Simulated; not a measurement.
# Na2YC4: what a guessed cell relaxes into, part 3 of 3

Where does this trial cell of Na2YC4 go when cell and atoms are let free?

DFT PBE, scalar-relativistic, plane waves, PAW. Earlier steps stand in the parts before.

## Step 5: Spin check on a coarse mesh

Input file input.yaml:

```yaml
crystal:
  lattice:
    - [7.0059794917, 0.0, 0.0]
    - [0.0, 7.0059794917, 0.0]
    - [0.0, 0.0, 4.4603138704]
  atoms:
    - { symbol: Na, position: [0.5, 0.0, 0.0] }
    - { symbol: Na, position: [0.0, 0.5, 0.0] }
    - { symbol: "Y", position: [0.0, 0.0, 0.5] }
    - { symbol: C, position: [0.152220439, 0.0, 0.0], spin: 1.0 }
    - { symbol: C, position: [0.847779561, 0.0, 0.0], spin: 1.0 }
    - { symbol: C, position: [0.0, 0.152220439, 0.0], spin: 1.0 }
    - { symbol: C, position: [0.0, 0.847779561, 0.0], spin: 1.0 }
basis:
  ecutwfc: 420
kpoints:
  mp_grid: { grid: [4, 4, 4] }
hamiltonian:
  xc: pbe
scf:
  occupations: { method: gaussian, width: 0.1 }
  lower_state_search: "off"
output:
  forces: true
  stress: true
  eigenvalues: true
  populations: true
magnetization:
  spin_polarized: true
```

Launch:

```
$ dft run input.yaml --threads 1 --pin off --max-ram 2560MiB --backend cpu --events-out ev --progress --plain --runs-dir out
```

The log of the run (excerpt; [...] marks lines left out):

```text
[...]
SCF converged after 16 iterations
Magnetization: 0.9464 μB (22.9732 up, 22.0268 down)
Absolute magnetization: 1.0602 μB (∫|ρ↑−ρ↓|, with the PAW one-centre terms)
Spin contamination: 0.0101 ħ² per cell (⟨S²⟩ above its minimum at these occupations)
[...]
Free energy (F): -7819.918155 eV
[...]
E sigma→0 (E₀):  -7819.908858 eV
Entropy (-TS):   -0.018593 eV (-2.656 meV/atom)
Fermi energy:    1.796315 eV
[...]
        0.000000       0.000000      -0.070252
  P = ⅓ Tr σ = 0.0099 GPa (0.099 kbar)
--- Band table (eV; the first three rows and the last of 36) ---
[...]
--- Löwdin populations: 7 sites ---
  site symbol       q [e]    m [muB]
     0     Na      8.4556    -0.0123
     1     Na      8.4556    -0.0123
     2      Y      9.8862    -0.0291
     3      C      4.4794     0.2456
     4      C      4.4794     0.2456
     5      C      4.4794     0.2456
     6      C      4.4794     0.2456
  spilling = 0.006335 (of n_electrons = 45.000000)
```

It took 18 s on 1 thread of AMD EPYC 7B13 (Zen 3), shared host; peak memory 0.6 GiB.

Per atom:

| atom | moment in the atom's sphere (μB) | Löwdin electrons |
| --- | --- | --- |
| Na1 | 0.01 | 8.46 |
| Na2 | 0.01 | 8.46 |
| Y3 | -0.01 | 9.89 |
| C4 | 0.11 | 4.48 |
| C5 | 0.11 | 4.48 |
| C6 | 0.11 | 4.48 |
| C7 | 0.11 | 4.48 |

The Löwdin counts miss 0.28 of the 45 electrons, which the atomic orbitals do not span, so they are no charges.

The same cell is solved with trial moments on C. The largest site moment that stays is 0.11 μB and the cell's total 0.95 μB. The workflow keeps spin only above 0.25 μB on a site, so the next run goes without spin, although a moment survived, so a magnetic state may lie a little lower.

## Step 6: Full relaxation

The end of the coarse run is made exact in the group found at a tolerance of 0.06 Å and reduced to its primitive cell.

Input file input.yaml:

```yaml
crystal:
  lattice:
    - [7.0059794917, 0.0, 0.0]
    - [0.0, 7.0059794917, 0.0]
    - [0.0, 0.0, 4.4603138704]
  atoms:
    - { symbol: Na, position: [0.5, 0.0, 0.0] }
    - { symbol: Na, position: [0.0, 0.5, 0.0] }
    - { symbol: "Y", position: [0.0, 0.0, 0.5] }
    - { symbol: C, position: [0.152220439, 0.0, 0.0] }
    - { symbol: C, position: [0.847779561, 0.0, 0.0] }
    - { symbol: C, position: [0.0, 0.152220439, 0.0] }
    - { symbol: C, position: [0.0, 0.847779561, 0.0] }
basis:
  ecutwfc: 420
kpoints:
  mp_grid: { grid: [6, 6, 8] }
hamiltonian:
  xc: pbe
scf:
  occupations: { method: gaussian, width: 0.1 }
output:
  forces: true
  stress: true
  eigenvalues: true
relax:
  adjacent_minimum: "off"
  f_tol: 0.01
  max_steps: 80
  cell: { stress_tol: 0.05 }
```

Launch:

```
$ dft run input.yaml --threads 1 --pin off --max-ram 2560MiB --backend cpu --events-out ev --progress --plain --runs-dir out
```

The log of the run:

```text
Warning: RAYON_NUM_THREADS=1 ignored (pool sized by the plan → 1); use --threads N
Engine: dft, x86_64-unknown-linux-gnu
Pseudopotentials: kind: paw
Pseudopotential: Na, paw, valence charge 9, recommended cutoff 420 eV (normal), Na.paw
Pseudopotential: Y, paw, valence charge 11, recommended cutoff 420 eV (normal), Y.paw
Pseudopotential: C, paw, valence charge 4, recommended cutoff 420 eV (normal), C.paw
Functional definition: PBE
  parameter kappa = 0.804
  parameter beta = 0.06672455060314922
  exchange = pbe_x(kappa = kappa, mu = beta*pi^2/3)
  correlation = pbe_c(beta = beta)
Crystal: 7 atoms, lattice volume = 218.929 Å³
Basis set: ecut = 420 eV, 4267 PW (Γ), exchange–correlation on 96×96×60 points (8 copies of the dense FFT grid, shifted against one another)
Bands: 30, of which v1, the nominal top of the filled ones, is band 23 counted from 1 (22 counted from 0)
Symmetry: 16 space group operations
Space group: P4/mmm (ITA 123), of the structure as read, at distance tolerance 6.0e-5 Å
k-points: 50 of 288
Non-local potential: Na, projectors of the file, l = 0: 3, l = 1: 2, l = 2: 1
Non-local potential: Y, projectors of the file, l = 0: 3, l = 1: 2, l = 2: 2, l = 3: 1
Non-local potential: C, projectors of the file, l = 0: 2, l = 1: 2, l = 2: 1
PAW form: soft (Blöchl's): semilocal exchange-correlation on the pseudo side does not see the compensation charge
PAW one-centre angular grid: Na, 110 points (default); XC on 64 Gauss nodes
PAW one-centre angular grid: Y, 590 points (default); XC on 64 Gauss nodes
PAW one-centre angular grid: C, 110 points (default); XC on 64 Gauss nodes
Initial density: superposition of atomic densities (neutral atoms: chi_scale 0, normalization atom), corrected by the library's trained network
Initial wavefunctions: pseudopotential atomic-orbital guess
Functional: x = pbe(κ = 0.804, μ = 0.2195149727645171), c = pbe(β = 0.06672455060314922)
SCF iter   1: F=—  HF=-7819.942354 eV  |F-HF|=—  |Δ(HF+E_count)|=         —  Δρ=9.94e-3  dr2=2.95e-1  ethr=1.77e-3  ⟨swp⟩=6.5  Hψ=6998  notcnv=0
preconditioner: auto → LDOS  [metal: Δε(μ)=0.030 eV  Ē_g=6.988 eV  σ=0.100 eV  W_gap=0.17  n_scr=38 (ndim 8)  ℏωp=10.9 eV  f_vac=0.416  D(μ)=4.89/eV (n_scr^D=38)  β→1.0]
SCF iter   2: F=—  HF=-7819.918340 eV  |F-HF|=—  |Δ(HF+E_count)|=   2.40e-2  Δρ=5.83e-3  dr2=9.63e-2  ethr=6.56e-4  ⟨swp⟩=3.0  Hψ=3035  notcnv=0  defer=100
SCF iter   3: F=—  HF=-7819.895307 eV  |F-HF|=—  |Δ(HF+E_count)|=   2.30e-2  Δρ=1.79e-3  dr2=6.33e-3  ethr=2.14e-4  ⟨swp⟩=2.0  Hψ=2700  notcnv=0  defer=100
SCF iter   4: F=—  HF=-7819.898131 eV  |F-HF|=—  |Δ(HF+E_count)|=   2.82e-3  Δρ=6.75e-4  dr2=5.22e-4  ethr=1.41e-5  ⟨swp⟩=2.0  Hψ=2698  notcnv=0  defer=100
SCF iter   5: F=—  HF=-7819.899687 eV  |F-HF|=—  |Δ(HF+E_count)|=   1.56e-3  Δρ=3.19e-4  dr2=6.93e-5  ethr=1.16e-6  ⟨swp⟩=2.0  Hψ=2041  notcnv=0  defer=100
SCF iter   6: F=—  HF=-7819.900035 eV  |F-HF|=—  |Δ(HF+E_count)|=   3.48e-4  Δρ=7.87e-5  dr2=3.58e-6  ethr=1.54e-7  ⟨swp⟩=2.0  Hψ=2519  notcnv=0  defer=100
SCF iter   7: F=—  HF=-7819.900079 eV  |F-HF|=—  |Δ(HF+E_count)|=   4.44e-5  Δρ=1.95e-5  dr2=2.35e-7  ethr=7.96e-9  ⟨swp⟩=2.9  Hψ=2653  notcnv=0  defer=100
SCF iter   8: F=-7819.900082 eV  HF=-7819.900082 eV  |F-HF|=4.82e-8  |Δ(HF+E_count)|=   2.23e-6  Δρ=6.80e-6  dr2=3.78e-8  ethr=2.22e-10  ⟨swp⟩=11.1  Hψ=7204  notcnv=0
SCF 1 converged in 8 iterations: F = -7819.900082 eV  dr2 = 3.78e-8
relax step   1: F+E_penalty+E_count = -7819.90008176 eV  Δ(F+E_penalty+E_count) = +0.000e0 eV  max|allowed force component| = 1.993e-2 eV/Å  Δτ_max = 0.0000 Å  P = -0.043 GPa  Ω = 218.929 Å³  (8 SCF iters, dr2 threshold 1.00e-7 eV, accepted)
Crystal: 7 atoms, lattice volume = 218.438 Å³
Basis set: ecut = 420 eV, 4251 PW (Γ), exchange–correlation on 96×96×60 points (8 copies of the dense FFT grid, shifted against one another)
Initial density: handed on by an earlier stage of this run
Initial wavefunctions: those handed on with the density
iter 1 solved again at ethr=4.38e-7 eV; its pass at ethr=3.10e-3 eV (dr2=1.97e-4 eV) is discarded
SCF iter   1: F=—  HF=-7819.900719 eV  |F-HF|=—  |Δ(HF+E_count)|=         —  Δρ=1.72e-4  dr2=1.94e-4  ethr=4.38e-7  ⟨swp⟩=3.0  Hψ=7026  notcnv=0
preconditioner: auto → LDOS  [metal: Δε(μ)=0.030 eV  Ē_g=6.869 eV  σ=0.100 eV  W_gap=0.17  n_scr=38 (ndim 8)  ℏωp=11.0 eV  f_vac=0.410  D(μ)=4.83/eV (n_scr^D=30)  β→1.0]
SCF iter   2: F=—  HF=-7819.900669 eV  |F-HF|=—  |Δ(HF+E_count)|=   5.00e-5  Δρ=8.29e-5  dr2=8.13e-6  ethr=4.32e-7  ⟨swp⟩=2.0  Hψ=1898  notcnv=0
SCF iter   3: F=—  HF=-7819.900448 eV  |F-HF|=—  |Δ(HF+E_count)|=   2.22e-4  Δρ=3.45e-5  dr2=3.11e-6  ethr=1.81e-8  ⟨swp⟩=2.0  Hψ=2649  notcnv=0
SCF iter   4: F=—  HF=-7819.900447 eV  |F-HF|=—  |Δ(HF+E_count)|=   6.97e-7  Δρ=1.41e-5  dr2=5.46e-7  ethr=6.90e-9  ⟨swp⟩=2.0  Hψ=2588  notcnv=0
SCF iter   5: F=—  HF=-7819.900447 eV  |F-HF|=—  |Δ(HF+E_count)|=   4.52e-8  Δρ=5.40e-6  dr2=4.78e-8  ethr=1.21e-9  ⟨swp⟩=3.0  Hψ=2684  notcnv=0
SCF iter   6: F=-7819.900447 eV  HF=-7819.900447 eV  |F-HF|=4.12e-9  |Δ(HF+E_count)|=   1.18e-7  Δρ=1.41e-6  dr2=4.25e-9  ethr=7.60e-11  ⟨swp⟩=5.9  Hψ=5607  notcnv=0
SCF 2 converged in 6 iterations: F = -7819.900447 eV  dr2 = 4.25e-9
relax step   2: F+E_penalty+E_count = -7819.90044730 eV  Δ(F+E_penalty+E_count) = -3.655e-4 eV  max|allowed force component| = 1.326e-2 eV/Å  Δτ_max = 0.0007 Å  P = +0.030 GPa  Ω = 218.438 Å³  energy of the carried Pulay correction = +2.767e-4 eV  (6 SCF iters, dr2 threshold 3.42e-8 eV, accepted)
Crystal: 7 atoms, lattice volume = 218.494 Å³
iter 1 solved again at ethr=3.24e-8 eV; its pass at ethr=3.10e-3 eV (dr2=1.46e-5 eV) is discarded
SCF iter   1: F=—  HF=-7819.900674 eV  |F-HF|=—  |Δ(HF+E_count)|=         —  Δρ=5.68e-5  dr2=1.63e-5  ethr=3.24e-8  ⟨swp⟩=2.0  Hψ=7111  notcnv=0
preconditioner: auto → LDOS  [metal: Δε(μ)=0.030 eV  Ē_g=6.862 eV  σ=0.100 eV  W_gap=0.17  n_scr=38 (ndim 8)  ℏωp=11.0 eV  f_vac=0.411  D(μ)=4.82/eV (n_scr^D=30)  β→1.0]
SCF iter   2: F=—  HF=-7819.900357 eV  |F-HF|=—  |Δ(HF+E_count)|=   3.16e-4  Δρ=3.25e-5  dr2=1.10e-6  ethr=3.24e-8  ⟨swp⟩=2.0  Hψ=2287  notcnv=0
SCF iter   3: F=—  HF=-7819.900442 eV  |F-HF|=—  |Δ(HF+E_count)|=   8.53e-5  Δρ=1.14e-5  dr2=4.04e-7  ethr=2.44e-9  ⟨swp⟩=2.0  Hψ=2468  notcnv=0
SCF iter   4: F=—  HF=-7819.900443 eV  |F-HF|=—  |Δ(HF+E_count)|=   1.71e-7  Δρ=7.93e-6  dr2=1.93e-7  ethr=8.98e-10  ⟨swp⟩=2.8  Hψ=2701  notcnv=0
SCF iter   5: F=-7819.900443 eV  HF=-7819.900443 eV  |F-HF|=1.49e-8  |Δ(HF+E_count)|=   7.09e-9  Δρ=1.97e-6  dr2=5.38e-9  ethr=2.44e-11  ⟨swp⟩=3.0  Hψ=6276  notcnv=0
SCF 3 converged in 5 iterations: F = -7819.900443 eV  dr2 = 5.38e-9
relax step   3: F+E_penalty+E_count = -7819.90044264 eV  Δ(F+E_penalty+E_count) = +4.656e-6 eV  max|allowed force component| = 5.498e-3 eV/Å  Δτ_max = 0.0002 Å  P = +0.005 GPa  Ω = 218.494 Å³  energy of the carried Pulay correction = +2.455e-4 eV  (5 SCF iters, dr2 threshold 1.10e-8 eV, accepted)
Initial wavefunctions: pseudopotential atomic-orbital guess (no wavefunctions were taken with the density)
iter 1 solved again at ethr=5.60e-8 eV; its pass at ethr=3.10e-3 eV (dr2=2.52e-5 eV) is discarded
SCF iter   1: F=—  HF=-7819.900418 eV  |F-HF|=—  |Δ(HF+E_count)|=         —  Δρ=7.30e-6  dr2=2.23e-8  ethr=5.60e-8  ⟨swp⟩=3.9  Hψ=11569  notcnv=0
preconditioner: auto → LDOS  [metal: Δε(μ)=0.031 eV  Ē_g=6.863 eV  σ=0.100 eV  W_gap=0.17  n_scr=38 (ndim 8)  ℏωp=11.0 eV  f_vac=0.411  D(μ)=4.82/eV (n_scr^D=30)  β→1.0]
SCF iter   2: F=—  HF=-7819.900190 eV  |F-HF|=—  |Δ(HF+E_count)|=   2.28e-4  Δρ=4.51e-6  dr2=1.60e-8  ethr=4.96e-11  ⟨swp⟩=3.0  Hψ=3434  notcnv=0
SCF iter   3: F=—  HF=-7819.900190 eV  |F-HF|=—  |Δ(HF+E_count)|=   3.99e-8  Δρ=2.40e-6  dr2=7.86e-9  ethr=3.55e-11  ⟨swp⟩=2.0  Hψ=2262  notcnv=0
SCF iter   4: F=—  HF=-7819.900190 eV  |F-HF|=—  |Δ(HF+E_count)|=   1.09e-8  Δρ=1.10e-6  dr2=2.13e-9  ethr=1.75e-11  ⟨swp⟩=2.0  Hψ=2259  notcnv=0
SCF iter   5: F=—  HF=-7819.900190 eV  |F-HF|=—  |Δ(HF+E_count)|=   2.43e-9  Δρ=2.91e-7  dr2=2.31e-10  ethr=4.74e-12  ⟨swp⟩=2.0  Hψ=2281  notcnv=0
SCF iter   6: F=-7819.900190 eV  HF=-7819.900190 eV  |F-HF|=2.91e-11  |Δ(HF+E_count)|=  4.00e-11  Δρ=1.00e-7  dr2=1.47e-11  ethr=1.00e-12  ⟨swp⟩=3.8  Hψ=5865  notcnv=0
SCF 4 converged in 6 iterations: F = -7819.900190 eV  dr2 = 1.47e-11
relax step   4: F+E_penalty+E_count = -7819.90019024 eV  Δ(F+E_penalty+E_count) = +2.524e-4 eV  max|allowed force component| = 5.462e-3 eV/Å  Δτ_max = 0.0000 Å  P = +0.004 GPa  Ω = 218.494 Å³  stress off target by 7.09e-3 GPa  SCF on the basis re-selected at this cell (its energy is not comparable with the rows above)  (6 SCF iters)
basis re-selected at this cell: Δ(F+E_penalty+E_count) = +2.524e-4 eV, ΔP = -0.002 GPa vs the last step (what re-selecting the basis moved, of the pressure what is left beyond the Pulay correction that the steps carried, after the strain that the cell walked since its last selection, with what the two solves' SCF thresholds leave and, on support functions, any second-order correction that the steps lacked; it is no measure of the basis error at this ecutwfc). This SCF's stress stands 7.09e-3 GPa from its target on what of the cell is left free (relax.cell.stress_tol is 5.00e-2 GPa) and its largest allowed force component is 5.46e-3 eV/Å (relax.f_tol is 1.00e-2 eV/Å): within both
SCF converged after 6 iterations
Free energy (F): -7819.900190 eV
Harris-Foulkes:  -7819.900190 eV  (|F-HF|=2.91e-11)
Internal energy: -7819.876070 eV  (E = F + TS)
E sigma→0 (E₀):  -7819.888130 eV
Entropy (-TS):   -0.024120 eV (-3.446 meV/atom)
Fermi energy:    1.772792 eV
--- Per-component energies (eV) ---
  E_band       = -745.699804
  E_kinetic    = 898.236368
  E_local      = -6092.371839  (includes V_loc(G=0)·N_el)
  E_nonlocal   = 387.998632
  E_hartree    = 2375.949382
  E_xc         = -441.740483
  E_vxc        = -534.838488  (∫ρ·V_xc dr)
  E_paw        = -3746.378200  (= ΣΔE_a)
  E_vpaw       = -156.623314  (= ΣTr[D̂ρ^β])
  E_aug_tail   = -0.000053  (compensation charges beyond the density's cutoff)
  E_ewald      = -1201.569876
  E_smearing   = -0.024120  (= −TS)
  E_closure    = -0.000000  (closes the sum)
  Σ components = -7819.900190   (vs F -7819.900190, Δ=0.00e0)
--- Forces (eV/Å), atoms counted from 1 ---
  atom   1  Na     0.00000000     0.00000000     0.00000000
  atom   2  Na     0.00000000     0.00000000     0.00000000
  atom   3  Y     -0.00000000     0.00000000     0.00000000
  atom   4  C      0.00546187    -0.00000000     0.00000000
  atom   5  C     -0.00546187     0.00000000     0.00000000
  atom   6  C      0.00000000     0.00546187     0.00000000
  atom   7  C     -0.00000000    -0.00546187     0.00000000
  max |Σ_I F_I| component: 6.94e-18 eV/Å
--- Stress (GPa, compression-positive) ---
        0.001959       0.000000       0.000000
        0.000000       0.001959       0.000000
        0.000000       0.000000       0.007087
  P = ⅓ Tr σ = 0.0037 GPa (0.037 kbar)
--- Band table (eV; the first three rows and the last of 50) ---
  k-point 0: bands = ["-50.1911", "-50.1911", "-40.5438", "-22.1816", "-22.1816", "-22.1665", "-22.1663", "-22.0075", "-22.0075", "-20.7054", "-20.7054", "-20.5755", "-15.2162", "-7.8999", "-7.8999", "-2.9600", "-2.7149", "-1.8459", "-1.7785", "-0.0378", "-0.0378", "1.7576", "1.7576", "2.8668", "4.5432", "4.8299", "4.9137", "4.9137", "5.2350", "5.7367"]
  k-point 1: bands = ["-50.1911", "-50.1911", "-40.5432", "-22.1816", "-22.1816", "-22.1668", "-22.1667", "-22.0074", "-22.0074", "-20.7034", "-20.7034", "-20.6438", "-15.0488", "-7.9517", "-7.9517", "-2.9429", "-2.6682", "-2.1159", "-1.7981", "0.1558", "0.1558", "1.7924", "1.7924", "2.8697", "4.1173", "4.7266", "5.0215", "5.0215", "5.0593", "5.5637"]
  k-point 2: bands = ["-50.1911", "-50.1911", "-40.5418", "-22.1815", "-22.1815", "-22.1677", "-22.1676", "-22.0072", "-22.0072", "-20.7975", "-20.6984", "-20.6984", "-14.6411", "-8.0716", "-8.0716", "-2.9137", "-2.9007", "-2.5065", "-1.6736", "0.6592", "0.6592", "1.8778", "1.8778", "2.7674", "3.3563", "4.4871", "4.8105", "5.3512", "5.3512", "5.7874"]
  k-point 49: bands = ["-50.1911", "-50.1911", "-40.5398", "-22.1818", "-22.1810", "-22.1690", "-22.1690", "-22.0095", "-22.0059", "-20.9907", "-20.6913", "-20.6913", "-14.0370", "-8.2627", "-8.2627", "-3.9062", "-2.8489", "-2.0357", "-1.1862", "1.3275", "1.3275", "1.4742", "1.4742", "2.9883", "3.3045", "3.7910", "5.0802", "5.0802", "5.3267", "6.0869"]
--- Relaxed structure (3 steps of the walk, 3 accepted, 1 SCFs on fresh bases) ---
  F+E_penalty+E_count = -7819.90019024 eV   max|allowed force component| = 5.462e-3 eV/Å   (the final SCF, on the basis selected at the relaxed cell)
  cell:  # Å, volume = 218.4936 Å³
    - [7.002244058318213, 2.7984549002820184e-35, 0.0]
    - [2.7984549002820184e-35, 7.002244058318213, 0.0]
    - [0.0, 0.0, 4.456195323664974]
  atoms:
    - { symbol: Na, position: [0.5, -1.6580767702533264e-21, 0.0] }
    - { symbol: Na, position: [5.526922567511049e-22, 0.5, 0.0] }
    - { symbol: Y, position: [5.526922567511048e-22, -1.658076770253326e-21, 0.5] }
    - { symbol: C, position: [0.15234324189013734, -1.6580767702533244e-21, 0.0] }
    - { symbol: C, position: [0.8476567581098626, -1.6580767702533262e-21, 0.0] }
    - { symbol: C, position: [5.526922567511186e-22, 0.15234324189013734, 0.0] }
    - { symbol: C, position: [5.526922567511186e-22, 0.8476567581098626, 0.0] }
```

Run time: 48 s. Hardware: 1 thread of AMD EPYC 7B13 (Zen 3), shared host; peak memory 0.65 GiB.

Step by step:

| step | E - E(step 1) (eV/cell) | largest force component (eV/Å) | pressure (GPa) | volume (Å³) |
| --- | --- | --- | --- | --- |
| 1 | 0.0000 | 0.0199 | -0.04 | 218.93 |
| 2 | -0.0004 | 0.0133 | 0.03 | 218.44 |
| 3 | -0.0004 | 0.0055 | 0.01 | 218.49 |
| 4 | -0.0001 | 0.0055 | 0.00 | 218.49 |

Step 1 is the start. Step 4 repeats the geometry before it on a plane-wave basis chosen anew for that cell, so its energy need not be comparable with the rows above.

|  | before | after | change |
| --- | --- | --- | --- |
| a (Å) | 7.006 | 7.002 | -0.1 % |
| b (Å) | 7.006 | 7.002 | -0.1 % |
| c (Å) | 4.460 | 4.456 | -0.1 % |
| volume (Å³/atom) | 31.28 | 31.21 | -0.2 % |
| shortest distance (Å) | 1.508 | 1.509 | 0.0 % |
| space group (0.01 Å) | P4/mmm | P4/mmm | same |

Forces and stress were held to the start's 16 operations: a distortion of lower symmetry was not tested.

## Step 7: Changed: n_extra_bands 4, ecutwfc left out

Input file input.yaml:

```yaml
crystal:
  lattice:
    - [7.0022440583, 0.0, 0.0]
    - [0.0, 7.0022440583, 0.0]
    - [0.0, 0.0, 4.4561953237]
  atoms:
    - { symbol: Na, position: [0.5, 0.0, 0.0] }
    - { symbol: Na, position: [0.0, 0.5, 0.0] }
    - { symbol: "Y", position: [0.0, 0.0, 0.5] }
    - { symbol: C, position: [0.1523432419, 0.0, 0.0] }
    - { symbol: C, position: [0.8476567581, 0.0, 0.0] }
    - { symbol: C, position: [0.0, 0.1523432419, 0.0] }
    - { symbol: C, position: [0.0, 0.8476567581, 0.0] }
kpoints:
  mp_grid: { grid: [6, 6, 8] }
hamiltonian:
  xc: pbe
scf:
  occupations: { method: gaussian, width: 0.1 }
  n_extra_bands: 4
output:
  forces: true
  eigenvalues: true
  stress: true
```

Launch:

```
$ dft run input.yaml --threads 1 --pin off --max-ram 2560MiB --backend cpu --events-out ev --progress --plain --runs-dir out
```

The log of the run (excerpt; [...] marks lines left out):

```text
Warning: RAYON_NUM_THREADS=1 ignored (pool sized by the plan → 1); use --threads N
scf.n_extra_bands = 4 over 23 filled bands (N_el = 45.0): the run solves 27 bands
[...]
Pseudopotentials: kind: paw
Pseudopotential: Na, paw, valence charge 9, recommended cutoff 420 eV (normal), Na.paw
Pseudopotential: Y, paw, valence charge 11, recommended cutoff 420 eV (normal), Y.paw
Pseudopotential: C, paw, valence charge 4, recommended cutoff 420 eV (normal), C.paw
[...]
  atom   4  C      0.00540611     0.00000000     0.00000000
  atom   5  C     -0.00540611     0.00000000     0.00000000
  atom   6  C      0.00000000     0.00540611     0.00000000
  atom   7  C      0.00000000    -0.00540611     0.00000000
[...]
--- Stress (GPa, compression-positive) ---
        0.001895       0.000000       0.000000
        0.000000       0.001895       0.000000
        0.000000       0.000000       0.007026
  P = ⅓ Tr σ = 0.0036 GPa (0.036 kbar)
--- Band table (eV; the first three rows and the last of 50) ---
[... band rows left out ...]
[...]
```

It took 11 s on 1 thread of AMD EPYC 7B13 (Zen 3), shared host; peak memory 0.6 GiB.

| run | ending | energy change | pressure (GPa) | gap (eV) | force (eV/Å) | cycles | time |
| --- | --- | --- | --- | --- | --- | --- | --- |
| step 6 | converged | 0 | 0.0 | 0.00 | 0.01 | - | 48 s |
| variant | converged | 0.0 meV/atom | 0.0 | 0.00 | 0.01 | 8 | 11 s |

The changed band count doesn't alter the result here (within 0.5 meV/atom).

## Step 8: What came out

This closing draws on all 3 parts. Changes of volume or cell count from the first structure of part 1.

| quantity | value |
| --- | --- |
| symmetry at the end (tolerance 0.05 Å) | space group P4/mmm (No. 123) |
| conventional cell | a = 7.002 Å, b = 7.002 Å, c = 4.456 Å, α = 90.00°, β = 90.00°, γ = 90.00° |
| volume | 31.21 Å³/atom |
| energy over the elements | +0.77 eV/atom |
| gap on the mesh | none (metal) |

The symmetry goes from space group P4mm (No. 99) to space group P4/mmm (No. 123), and the volume per atom grows by 63.4 % from the first guess. The formation energy is positive, so the separate elements lie lower. No finished test with a distortion of lower symmetry is shown, so the end may be a saddle point. Where forces pass 15 eV/Å atoms stand far too close, the PAW spheres overlap strongly and those numbers are rough. Other magnetic orders were not searched.
